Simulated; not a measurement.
# Mg2ZnInC6N6: what a guessed cell relaxes into, part 3 of 3

Aim: relax a trial structure of Mg2ZnInC6N6 and see where it ends.

DFT PBE, scalar-relativistic, plane waves, PAW. The steps go on from the part before.

## 5. Full relaxation

The end of the coarse run is made exact in the group found at a tolerance of 0.06 Å and reduced to its primitive cell.

Input file input.yaml:

```yaml
crystal:
  lattice:
    - [0.0, 5.6465251487, 5.6465251487]
    - [5.6465251487, 0.0, 5.6465251487]
    - [5.6465251487, 5.6465251487, 0.0]
  atoms:
    - { symbol: Mg, position: [0.25, 0.25, 0.25], spin: 0.4 }
    - { symbol: Mg, position: [0.75, 0.75, 0.75], spin: 0.4 }
    - { symbol: Zn, position: [0.5, 0.5, 0.5] }
    - { symbol: In, position: [0.0, 0.0, 0.0] }
    - { symbol: C, position: [0.7937935056, 0.2062064944, 0.2062064944] }
    - { symbol: C, position: [0.2062064944, 0.7937935056, 0.2062064944] }
    - { symbol: C, position: [0.2062064944, 0.2062064944, 0.7937935056] }
    - { symbol: C, position: [0.2062064944, 0.7937935056, 0.7937935056] }
    - { symbol: C, position: [0.7937935056, 0.2062064944, 0.7937935056] }
    - { symbol: C, position: [0.7937935056, 0.7937935056, 0.2062064944] }
    - { symbol: "N", position: [0.6905187452, 0.3094812548, 0.3094812548] }
    - { symbol: "N", position: [0.3094812548, 0.6905187452, 0.3094812548] }
    - { symbol: "N", position: [0.3094812548, 0.3094812548, 0.6905187452] }
    - { symbol: "N", position: [0.3094812548, 0.6905187452, 0.6905187452] }
    - { symbol: "N", position: [0.6905187452, 0.3094812548, 0.6905187452] }
    - { symbol: "N", position: [0.6905187452, 0.6905187452, 0.3094812548] }
basis:
  ecutwfc: 420
kpoints:
  mp_grid: { grid: [6, 6, 6] }
hamiltonian:
  xc: pbe
scf:
  occupations: { method: gaussian, width: 0.1 }
output:
  forces: true
  stress: true
  eigenvalues: true
  populations: true
magnetization:
  spin_polarized: true
relax:
  adjacent_minimum: "off"
  f_tol: 0.01
  max_steps: 80
  cell: { stress_tol: 0.05 }
```

Command:

```
$ dft run input.yaml --threads 1 --pin off --max-ram 2560MiB --backend cpu --events-out ev --progress --plain --runs-dir out
```

Log:

```text
Warning: RAYON_NUM_THREADS=1 ignored (pool sized by the plan → 1); use --threads N
Engine: dft, aarch64-unknown-linux-gnu
Pseudopotentials: kind: paw
Pseudopotential: Mg, paw, valence charge 10, recommended cutoff 420 eV (normal), Mg.paw
Pseudopotential: Zn, paw, valence charge 12, recommended cutoff 420 eV (normal), Zn.paw
Pseudopotential: In, paw, valence charge 13, recommended cutoff 420 eV (normal), In.paw
Pseudopotential: C, paw, valence charge 4, recommended cutoff 420 eV (normal), C.paw
Pseudopotential: N, paw, valence charge 5, recommended cutoff 420 eV (normal), N.paw
Functional definition: PBE
  parameter kappa = 0.804
  parameter beta = 0.06672455060314922
  exchange = pbe_x(kappa = kappa, mu = beta*pi^2/3)
  correlation = pbe_c(beta = beta)
Crystal: 16 atoms, lattice volume = 360.059 Å³
Basis set: ecut = 420 eV, 7119 PW (Γ), exchange–correlation on 108×108×108 points (8 copies of the dense FFT grid, shifted against one another)
Bands: 66, of which v1, the nominal top of the filled ones, is band 50 counted from 1 (49 counted from 0)
Symmetry: 48 space group operations
Space group: Fm-3m (ITA 225), of the structure as read, at distance tolerance 7.1e-5 Å
Magnetic group: BNS 225.116 (UNI 1618), of the structure as read, at distance tolerance 7.1e-5 Å
k-points: 16 of 216
Non-local potential: Mg, projectors of the file, l = 0: 3, l = 1: 2, l = 2: 1
Non-local potential: Zn, projectors of the file, l = 0: 2, l = 1: 2, l = 2: 3, l = 3: 1
Non-local potential: In, projectors of the file, l = 0: 2, l = 1: 2, l = 2: 2, l = 3: 2
Non-local potential: C, projectors of the file, l = 0: 2, l = 1: 2, l = 2: 1
Non-local potential: N, projectors of the file, l = 0: 2, l = 1: 2, l = 2: 1
PAW form: soft (Blöchl's): semilocal exchange-correlation on the pseudo side does not see the compensation charge
PAW one-centre angular grid: Mg, 110 points (default); XC on 64 Gauss nodes
PAW one-centre angular grid: Zn, 590 points (default); XC on 64 Gauss nodes
PAW one-centre angular grid: In, 590 points (default); XC on 64 Gauss nodes
PAW one-centre angular grid: C, 110 points (default); XC on 64 Gauss nodes
PAW one-centre angular grid: N, 110 points (default); XC on 64 Gauss nodes
Starting moments: Σ|m| = 0.8 μB on 2 of 16 sites
Initial wavefunctions: pseudopotential atomic-orbital guess
Functional: x = pbe(κ = 0.804, μ = 0.2195149727645171), c = pbe(β = 0.06672455060314922)
SCF iter   1: F=—  HF=-16571.955440 eV  |F-HF|=—  |Δ(HF+E_count)|=         —  Δρ=4.66e-2 (↑4.08e-2 ↓4.66e-2)  dr2=2.05e1  dr2_m=6.44e-1  M=0.689 μB ∫|m|=0.689 μB  β_m=0.30  ethr=3.10e-3  ⟨swp⟩=6.2  Hψ=8967  notcnv=0
preconditioner: auto → Kerker (q_TF=auto, 2.200 Å⁻¹)  [metal: Δε(μ)=0.012 eV  Ē_g=10.424 eV  σ=0.100 eV  W_gap=0.07  n_scr=58 (ndim 8)  ℏωp=16.5 eV  f_vac=0.068  D(μ)=10.45/eV (n_scr^D=64)]
spin=Collinear: Kerker preconditioning applied to the charge; magnetization (m = ρ↑ − ρ↓) channel mixes plain (no charge-response kernel on spin).
SCF iter   2: F=—  HF=-16568.534861 eV  |F-HF|=—  |Δ(HF+E_count)|=    3.42e0  Δρ=3.15e-2 (↑2.74e-2 ↓3.15e-2)  dr2=9.51e0  dr2_m=3.18e-1  M=0.906 μB ∫|m|=0.906 μB  β_m=0.30  ethr=3.10e-3  ⟨swp⟩=2.0  Hψ=3479  notcnv=0  defer=288
SCF iter   3: F=—  HF=-16565.399904 eV  |F-HF|=—  |Δ(HF+E_count)|=    3.13e0  Δρ=1.00e-2 (↑8.79e-3 ↓1.00e-2)  dr2=9.31e-1  dr2_m=1.62e-1  M=0.988 μB ∫|m|=0.989 μB  β_m=1.00  ethr=3.10e-3  ⟨swp⟩=3.0  Hψ=4183  notcnv=0  defer=288
SCF iter   4: F=—  HF=-16565.221545 eV  |F-HF|=—  |Δ(HF+E_count)|=   1.78e-1  Δρ=4.13e-3 (↑4.13e-3 ↓4.12e-3)  dr2=4.74e-1  dr2_m=8.57e-5  M=1.000 μB ∫|m|=1.007 μB  β_m=1.00  ethr=9.40e-4  ⟨swp⟩=3.0  Hψ=3875  notcnv=0  defer=306
SCF iter   5: F=—  HF=-16565.171160 eV  |F-HF|=—  |Δ(HF+E_count)|=   5.04e-2  Δρ=2.33e-3 (↑2.31e-3 ↓2.33e-3)  dr2=1.32e-1  dr2_m=2.92e-5  M=1.000 μB ∫|m|=1.009 μB  β_m=1.00  ethr=4.79e-4  ⟨swp⟩=2.2  Hψ=3008  notcnv=0  defer=306
SCF iter   6: F=—  HF=-16565.174273 eV  |F-HF|=—  |Δ(HF+E_count)|=   3.11e-3  Δρ=1.68e-3 (↑1.68e-3 ↓1.68e-3)  dr2=4.79e-2  dr2_m=3.64e-6  M=1.000 μB ∫|m|=1.009 μB  β_m=0.30  ethr=1.33e-4  ⟨swp⟩=2.8  Hψ=3392  notcnv=0  defer=306
Mixer restart at iter 6: flushing history
spin-set hold released at iteration 6 (site moments contracting): the magnetisation degrees of freedom join the quasi-Newton model from the next iteration; the mixer history was flushed
SCF iter   7: F=—  HF=-16565.183777 eV  |F-HF|=—  |Δ(HF+E_count)|=   9.50e-3  Δρ=1.26e-3 (↑1.26e-3 ↓1.25e-3)  dr2=3.42e-2  dr2_m=7.03e-6  M=1.000 μB ∫|m|=1.009 μB  β_m=0.65  ethr=4.84e-5  ⟨swp⟩=1.0  Hψ=1862  notcnv=0  defer=306
SCF iter   8: F=—  HF=-16565.199464 eV  |F-HF|=—  |Δ(HF+E_count)|=   1.57e-2  Δρ=3.72e-4 (↑3.72e-4 ↓3.72e-4)  dr2=8.10e-3  dr2_m=2.86e-6  M=1.000 μB ∫|m|=1.010 μB  β_m=0.77  ethr=3.46e-5  ⟨swp⟩=3.0  Hψ=3782  notcnv=0  defer=304
SCF iter   9: F=—  HF=-16565.201683 eV  |F-HF|=—  |Δ(HF+E_count)|=   2.22e-3  Δρ=3.72e-4 (↑3.72e-4 ↓3.71e-4)  dr2=3.85e-3  dr2_m=4.42e-7  M=1.000 μB ∫|m|=1.010 μB  β_m=0.73  ethr=8.18e-6  ⟨swp⟩=2.0  Hψ=2892  notcnv=0  defer=302
[... 5 lines left out ...]
SCF iter  15: F=—  HF=-16565.202160 eV  |F-HF|=—  |Δ(HF+E_count)|=   3.28e-7  Δρ=1.89e-6 (↑1.74e-6 ↓1.89e-6)  dr2=7.50e-8  dr2_m=1.00e-10  M=1.000 μB ∫|m|=1.009 μB  β_m=0.94  ethr=1.01e-10  ⟨swp⟩=11.4  Hψ=12224  notcnv=0
iter 16 did not close the SCF: its close was put off until two iterations running show no level that it waits for move by more than its bar (scf_convergence_deferred on its scf_iter line)
SCF iter  16: F=-16565.202161 eV  HF=-16565.202160 eV  |F-HF|=3.00e-8  |Δ(HF+E_count)|=   3.73e-8  Δρ=9.92e-7 (↑9.92e-7 ↓9.89e-7)  dr2=1.54e-8  dr2_m=1.49e-11  M=1.000 μB ∫|m|=1.009 μB  β_m=0.97  ethr=7.58e-11  ⟨swp⟩=4.2  Hψ=5689  notcnv=0
SCF iter  17: F=-16565.202161 eV  HF=-16565.202161 eV  |F-HF|=4.05e-9  |Δ(HF+E_count)|=   3.33e-8  Δρ=4.17e-7 (↑4.17e-7 ↓4.13e-7)  dr2=2.77e-9  dr2_m=1.37e-12  M=1.000 μB ∫|m|=1.009 μB  ethr=1.56e-11  ⟨swp⟩=1.0  Hψ=5654  notcnv=0
SCF 1 converged in 17 iterations: F = -16565.202161 eV  dr2 = 2.77e-9
relax step   1: F+E_penalty+E_count = -16565.20216054 eV  Δ(F+E_penalty+E_count) = +0.000e0 eV  max|allowed force component| = 3.553e-4 eV/Å  Δτ_max = 0.0000 Å  P = +0.004 GPa  Ω = 360.059 Å³  (17 SCF iters, dr2 threshold 1.00e-7 eV, accepted)
Initial density: handed on by an earlier stage of this run
Starting moments: Σ|m| = 0.8 μB on 2 of 16 sites; this step starts from the density that it was given
Initial wavefunctions: pseudopotential atomic-orbital guess (no wavefunctions were taken with the density)
iter 1 solved again at ethr=1.12e-7 eV; its pass at ethr=3.10e-3 eV (dr2=1.11e-4 eV) is discarded
SCF iter   1: F=—  HF=-16565.202236 eV  |F-HF|=—  |Δ(HF+E_count)|=         —  Δρ=6.30e-7 (↑6.30e-7 ↓6.14e-7)  dr2=4.49e-9  dr2_m=2.97e-12  M=1.000 μB ∫|m|=1.009 μB  β_m=0.30  ethr=1.12e-7  ⟨swp⟩=3.3  Hψ=15116  notcnv=0
eigensolver tolerance schedule: the retry pair's looser diagonalisation over-reported the residual by 24687.36 of it (diagonalisation noise at 8.17 of the residual, at the tolerance the schedule requests for it); recorded, not acted on — ethr = c·dr2/N_el stays at c = 1.0e-1
preconditioner: auto → Kerker (q_TF=auto, 2.200 Å⁻¹)  [metal: Δε(μ)=0.007 eV  Ē_g=11.468 eV  σ=0.100 eV  W_gap=0.04  n_scr=58 (ndim 8)  ℏωp=17.8 eV  f_vac=0.148  D(μ)=6.68/eV (n_scr^D=26)]
spin=Collinear: Kerker preconditioning applied to the charge; magnetization (m = ρ↑ − ρ↓) channel mixes plain (no charge-response kernel on spin).
SCF iter   2: F=—  HF=-16565.202161 eV  |F-HF|=—  |Δ(HF+E_count)|=   7.60e-5  Δρ=2.87e-7 (↑2.85e-7 ↓2.87e-7)  dr2=1.88e-9  dr2_m=9.44e-13  M=1.000 μB ∫|m|=1.009 μB  β_m=0.36  ethr=4.53e-12  ⟨swp⟩=4.0  Hψ=5617  notcnv=0
SCF iter   3: F=—  HF=-16565.202161 eV  |F-HF|=—  |Δ(HF+E_count)|=   1.26e-9  Δρ=2.16e-7 (↑2.14e-7 ↓2.16e-7)  dr2=1.14e-9  dr2_m=4.92e-13  M=1.000 μB ∫|m|=1.009 μB  β_m=0.68  ethr=1.90e-12  ⟨swp⟩=2.0  Hψ=2171  notcnv=0
SCF iter   4: F=—  HF=-16565.202161 eV  |F-HF|=—  |Δ(HF+E_count)|=   2.51e-9  Δρ=1.25e-7 (↑1.25e-7 ↓1.23e-7)  dr2=4.44e-10  dr2_m=7.20e-14  M=1.000 μB ∫|m|=1.009 μB  β_m=0.66  ethr=1.15e-12  ⟨swp⟩=2.0  Hψ=3104  notcnv=0
SCF iter   5: F=-16565.202161 eV  HF=-16565.202161 eV  |F-HF|=7.28e-12  |Δ(HF+E_count)|=  3.53e-10  Δρ=8.20e-8 (↑8.13e-8 ↓8.20e-8)  dr2=1.02e-10  dr2_m=1.07e-13  M=1.000 μB ∫|m|=1.009 μB  ethr=1.00e-12  ⟨swp⟩=4.0  Hψ=7665  notcnv=0
SCF 2 converged in 5 iterations: F = -16565.202161 eV  dr2 = 1.02e-10
relax step   2: F+E_penalty+E_count = -16565.20216054 eV  Δ(F+E_penalty+E_count) = -1.644e-9 eV  max|allowed force component| = 3.358e-4 eV/Å  Δτ_max = 0.0000 Å  P = +0.004 GPa  Ω = 360.059 Å³  stress off target by 3.52e-3 GPa  SCF on the basis re-selected at this cell (its energy is not comparable with the rows above)  (5 SCF iters)
basis re-selected at this cell: Δ(F+E_penalty+E_count) = -1.644e-9 eV, ΔP = +0.000 GPa vs the last step (what re-selecting the basis moved, of the pressure what is left beyond the Pulay correction that the steps carried, after the strain that the cell walked since its last selection, with what the two solves' SCF thresholds leave and, on support functions, any second-order correction that the steps lacked; it is no measure of the basis error at this ecutwfc). This SCF's stress stands 3.52e-3 GPa from its target on what of the cell is left free (relax.cell.stress_tol is 5.00e-2 GPa) and its largest allowed force component is 3.36e-4 eV/Å (relax.f_tol is 1.00e-2 eV/Å): within both
SCF converged after 5 iterations
Magnetization: 1.0000 μB (50.0000 up, 49.0000 down)
Absolute magnetization: 1.0089 μB (∫|ρ↑−ρ↓|, with the PAW one-centre terms)
Spin contamination: 0.0011 ħ² per cell (⟨S²⟩ above its minimum at these occupations)
Per-site moments (μB) at R_I (Å): [(0.36318876007866463, 1.6595739329504902), (0.36318876007866446, 1.6595739329504902), (0.0003786730105609024, 0.8875093310082179), (-0.0002653023796489156, 0.9605888790752642), (0.000410759409153631, 0.48109341375526776), (0.0004107594091536479, 0.48109341375526776), (0.00041075940915361465, 0.48109341375526776), (0.00041075940915363053, 0.481093413755268), (0.0004107594091536477, 0.481093413755268), (0.0004107594091536188, 0.4810934137552676), (0.0037787078943098303, 0.48109341375526776), (0.003778707894309803, 0.48109341375526776), (0.00377870789430981, 0.48109341375526776), (0.003778707894309816, 0.481093413755268), (0.0037787078943098346, 0.481093413755268), (0.003778707894309798, 0.4810934137552676)]
Free energy (F): -16565.202161 eV
Harris-Foulkes:  -16565.202161 eV  (|F-HF|=7.28e-12)
Internal energy: -16565.168751 eV  (E = F + TS)
E sigma→0 (E₀):  -16565.185456 eV
Entropy (-TS):   -0.033410 eV (-2.088 meV/atom)
Fermi energy:    1.623007 eV
--- Per-component energies (eV) ---
  E_band       = -1321.582407
  E_kinetic    = 1797.593789
  E_local      = -11531.101827  (includes V_loc(G=0)·N_el)
  E_nonlocal   = 1642.031500
  E_hartree    = 4353.875901
  E_xc         = -1029.081017
  E_vxc        = -999.921366  (∫ρ·V_xc dr)
  E_paw        = -7942.353813  (= ΣΔE_a)
  E_vpaw       = -937.936356  (= ΣTr[D̂ρ^β])
  E_aug_tail   = 0.000243  (compensation charges beyond the density's cutoff)
  E_ewald      = -3856.133526
  E_smearing   = -0.033410  (= −TS)
  E_closure    = 0.000000  (closes the sum)
  Σ components = -16565.202161   (vs F -16565.202161, Δ=0.00e0)
--- Forces (eV/Å), atoms counted from 1 ---
  atom   1  Mg     0.00000000     0.00000000    -0.00000000
  atom   2  Mg    -0.00000000     0.00000000    -0.00000000
  atom   3  Zn     0.00000000     0.00000000     0.00000000
  atom   4  In     0.00000000    -0.00000000     0.00000000
  atom   5  C      0.00033578     0.00000000    -0.00000000
  atom   6  C     -0.00000000     0.00033578     0.00000000
  atom   7  C      0.00000000     0.00000000     0.00033578
  atom   8  C     -0.00033578    -0.00000000    -0.00000000
  atom   9  C      0.00000000    -0.00033578    -0.00000000
  atom  10  C     -0.00000000     0.00000000    -0.00033578
  atom  11  N     -0.00002496    -0.00000000     0.00000000
  atom  12  N      0.00000000    -0.00002496     0.00000000
  atom  13  N      0.00000000    -0.00000000    -0.00002496
  atom  14  N      0.00002496     0.00000000     0.00000000
  atom  15  N     -0.00000000     0.00002496     0.00000000
  atom  16  N      0.00000000     0.00000000     0.00002496
  max |Σ_I F_I| component: 4.08e-18 eV/Å
--- Stress (GPa, compression-positive) ---
        0.003525      -0.000000       0.000000
       -0.000000       0.003525       0.000000
        0.000000       0.000000       0.003525
  P = ⅓ Tr σ = 0.0035 GPa (0.035 kbar)
--- Band table (eV; the first three rows and the last of 32) ---
  k-point 0 ↑: bands = ["-74.9718", "-74.9718", "-41.7382", "-41.7382", "-41.7382", "-41.7382", "-41.7382", "-41.7382", "-16.5341", "-16.3834", "-16.3834", "-16.3834", "-16.3366", "-16.3366", "-12.9185", "-12.9185", "-12.7079", "-12.7079", "-12.7079", "-7.6657", "-5.8697", "-5.7594", "-5.7594", "-5.6006", "-5.6006", "-5.6006", "-4.3628", "-4.3628", "-4.3628", "-3.0733", "-3.0733", "-3.0733", "-2.8374", "-2.8374", "-2.8374", "-2.7237", "-2.7237", "-2.5066", "-2.5066", "-2.5066", "-2.4010", "-2.4010", "-2.4010", "-2.0475", "-2.0475", "-2.0475", "-0.5741", "-0.5741", "0.5727", "1.0717", "4.1080", "4.1080", "4.1080", "4.9118", "4.9118", "4.9118", "5.2257", "5.4121", "5.4121", "5.4121", "5.9107", "5.9107", "5.9107", "6.0484", "6.0484", "6.0484"]
  k-point 1 ↑: bands = ["-74.9718", "-74.9718", "-41.7382", "-41.7382", "-41.7382", "-41.7382", "-41.7382", "-41.7382", "-16.5285", "-16.3893", "-16.3825", "-16.3825", "-16.3375", "-16.3375", "-12.9187", "-12.9187", "-12.7078", "-12.7078", "-12.7078", "-7.6030", "-6.2579", "-5.8362", "-5.8362", "-5.4704", "-5.4704", "-5.1982", "-4.3627", "-4.3598", "-4.3598", "-3.4481", "-3.4481", "-3.2510", "-2.8141", "-2.8141", "-2.7547", "-2.5163", "-2.5066", "-2.5066", "-2.4164", "-2.4164", "-2.3807", "-2.3601", "-2.3601", "-2.0711", "-2.0269", "-2.0269", "-0.6530", "-0.6530", "0.6631", "1.0985", "4.1681", "4.1681", "4.1710", "4.6577", "4.9102", "4.9102", "5.3324", "5.3751", "5.4245", "5.4245", "5.7874", "5.7926", "5.7926", "5.9880", "5.9880", "6.1115"]
  k-point 2 ↑: bands = ["-74.9718", "-74.9718", "-41.7382", "-41.7382", "-41.7382", "-41.7382", "-41.7382", "-41.7382", "-16.5155", "-16.4031", "-16.3808", "-16.3808", "-16.3393", "-16.3393", "-12.9190", "-12.9190", "-12.7078", "-12.7078", "-12.7078", "-7.4220", "-6.7065", "-5.9094", "-5.9094", "-5.2653", "-5.2653", "-4.7203", "-4.3638", "-4.3557", "-4.3557", "-3.8614", "-3.8614", "-3.5656", "-2.7577", "-2.7577", "-2.6977", "-2.5550", "-2.5550", "-2.5223", "-2.4028", "-2.4028", "-2.3263", "-2.2008", "-2.2008", "-2.1323", "-1.7107", "-1.7107", "-0.8845", "-0.8845", "0.8752", "1.1319", "4.2624", "4.3193", "4.3193", "4.3914", "4.8582", "4.8582", "5.1759", "5.2179", "5.4441", "5.4441", "5.6480", "5.6480", "5.8583", "5.9163", "5.9163", "6.2715"]
  k-point 15 ↓: bands = ["-74.9072", "-74.9072", "-41.6706", "-41.6706", "-41.6706", "-41.6706", "-41.6706", "-41.6706", "-16.4954", "-16.3836", "-16.3745", "-16.3741", "-16.3440", "-16.3278", "-12.9207", "-12.9188", "-12.7081", "-12.7081", "-12.7081", "-7.2450", "-6.8682", "-5.8502", "-5.5614", "-5.5396", "-5.5171", "-4.9716", "-4.3594", "-4.3460", "-4.3372", "-3.8307", "-3.6092", "-3.4850", "-2.7799", "-2.6086", "-2.5883", "-2.4784", "-2.4541", "-2.4505", "-2.4485", "-2.4140", "-2.3021", "-2.2026", "-2.0893", "-2.0138", "-2.0129", "-1.9987", "-1.0979", "-0.7257", "1.6494", "1.7131", "4.3067", "4.5351", "4.6609", "4.6989", "4.8842", "4.9035", "5.0174", "5.5618", "5.6484", "5.6589", "5.7994", "5.8256", "5.8457", "6.1065", "6.1391", "6.1841"]
--- Relaxed structure (1 steps of the walk, 1 accepted, 1 SCFs on fresh bases) ---
  F+E_penalty+E_count = -16565.20216054 eV   max|allowed force component| = 3.358e-4 eV/Å   (the final SCF, on the basis selected at the relaxed cell)
  cell:  # Å, volume = 360.0591 Å³
    - [0.0, 5.6465251487, 5.6465251487]
    - [5.6465251487, 0.0, 5.6465251487]
    - [5.6465251487, 5.6465251487, 0.0]
  atoms:
    - { symbol: Mg, position: [0.25, 0.25, 0.25] }
    - { symbol: Mg, position: [0.75, 0.75, 0.75] }
    - { symbol: Zn, position: [0.5, 0.5, 0.5] }
    - { symbol: In, position: [0.0, 0.0, 0.0] }
    - { symbol: C, position: [0.7937935056000001, 0.2062064944, 0.20620649439999994] }
    - { symbol: C, position: [0.2062064944, 0.7937935056000001, 0.20620649439999994] }
    - { symbol: C, position: [0.2062064944, 0.2062064944, 0.7937935056000001] }
    - { symbol: C, position: [0.20620649439999994, 0.7937935056000001, 0.7937935056000001] }
    - { symbol: C, position: [0.7937935056000001, 0.20620649439999994, 0.7937935056000001] }
    - { symbol: C, position: [0.7937935056000001, 0.7937935056000001, 0.20620649439999994] }
    - { symbol: N, position: [0.6905187452, 0.3094812548, 0.3094812548] }
    - { symbol: N, position: [0.3094812548, 0.6905187452, 0.3094812548] }
    - { symbol: N, position: [0.3094812548, 0.3094812548, 0.6905187452] }
    - { symbol: N, position: [0.3094812548, 0.6905187452, 0.6905187451999999] }
    - { symbol: N, position: [0.6905187452, 0.3094812548, 0.6905187451999999] }
    - { symbol: N, position: [0.6905187452, 0.6905187452, 0.3094812548] }
--- Löwdin populations: 16 sites ---
  site symbol       q [e]    m [muB]
     0     Mg      9.4763     0.4809
     1     Mg      9.4763     0.4809
     2     Zn     10.5206     0.0001
     3     In     12.4650     0.0012
     4      C      4.0851    -0.0016
     5      C      4.0851    -0.0016
     6      C      4.0851    -0.0016
     7      C      4.0851    -0.0016
     8      C      4.0851    -0.0016
     9      C      4.0851    -0.0016
    10      N      5.3101     0.0073
    11      N      5.3101     0.0073
    12      N      5.3101     0.0073
    13      N      5.3101     0.0073
    14      N      5.3101     0.0073
    15      N      5.3101     0.0073
  spilling = 0.006976 (of n_electrons = 99.000000)
```

Wall time 2.4 min (1 thread of Arm Neoverse V2, shared host); peak memory 1 GiB.

Relaxation path:

| step | E - E(step 1) (eV/cell) | largest force component (eV/Å) | pressure (GPa) | volume (Å³) |
| --- | --- | --- | --- | --- |
| 1 | 0.0000 | 0.0004 | 0.00 | 360.06 |
| 2 | 0.0000 | 0.0003 | 0.00 | 360.06 |

Step 1 is the start. Step 2 repeats the geometry before it on a plane-wave basis chosen anew for that cell, so its energy need not be comparable with the rows above.

|  | before | after | change |
| --- | --- | --- | --- |
| a (Å) | 7.985 | 7.985 | 0.0 % |
| b (Å) | 7.985 | 7.985 | 0.0 % |
| c (Å) | 7.985 | 7.985 | 0.0 % |
| volume (Å³/atom) | 22.50 | 22.50 | 0.0 % |
| shortest distance (Å) | 1.166 | 1.166 | 0.0 % |
| space group (0.01 Å) | Fm-3m | Fm-3m | same |

Forces and stress were held to the start's 48 operations: a distortion of lower symmetry was not tested.

By site:

```csv
atom,moment in the atom's sphere (μB),Löwdin electrons
Mg1,0.36,9.48
Mg2,0.36,9.48
Zn3,0.00,10.52
In4,0.00,12.46
C5,0.00,4.09
C6,0.00,4.09
C7,0.00,4.09
C8,0.00,4.09
C9,0.00,4.09
C10,0.00,4.09
N11,0.00,5.31
N12,0.00,5.31
N13,0.00,5.31
N14,0.00,5.31
N15,0.00,5.31
N16,0.00,5.31
```

The Löwdin counts miss 0.69 of the 99 electrons, which the atomic orbitals do not span, so they are no charges.

## 6. What came out

What follows sums up all 3 parts. Changes of volume or cell count from the first structure of part 1.

```
                                                              quantity                                                                         value
                                symmetry at the end (tolerance 0.05 Å)                                                   space group Fm-3m (No. 225)
                                                     conventional cell  a = 11.293 Å, b = 11.293 Å, c = 11.293 Å, α = 90.00°, β = 90.00°, γ = 90.00°
                                                                volume                                                                 22.50 Å³/atom
energy over the elements (uncorrected; H, N, O, F and Cl as molecules)                                                                 +0.56 eV/atom
                                                       gap on the mesh                                                                  none (metal)
                                                          total moment                                                                  1.00 μB/cell
```

What this shows: The space group Fm-3m (No. 225) is kept, and the volume per atom grows by 29.6 % from the first guess. With a positive formation energy it can't be a ground state. No finished test with a distortion of lower symmetry is shown, so the end may be a saddle point. Other magnetic orders were not searched.
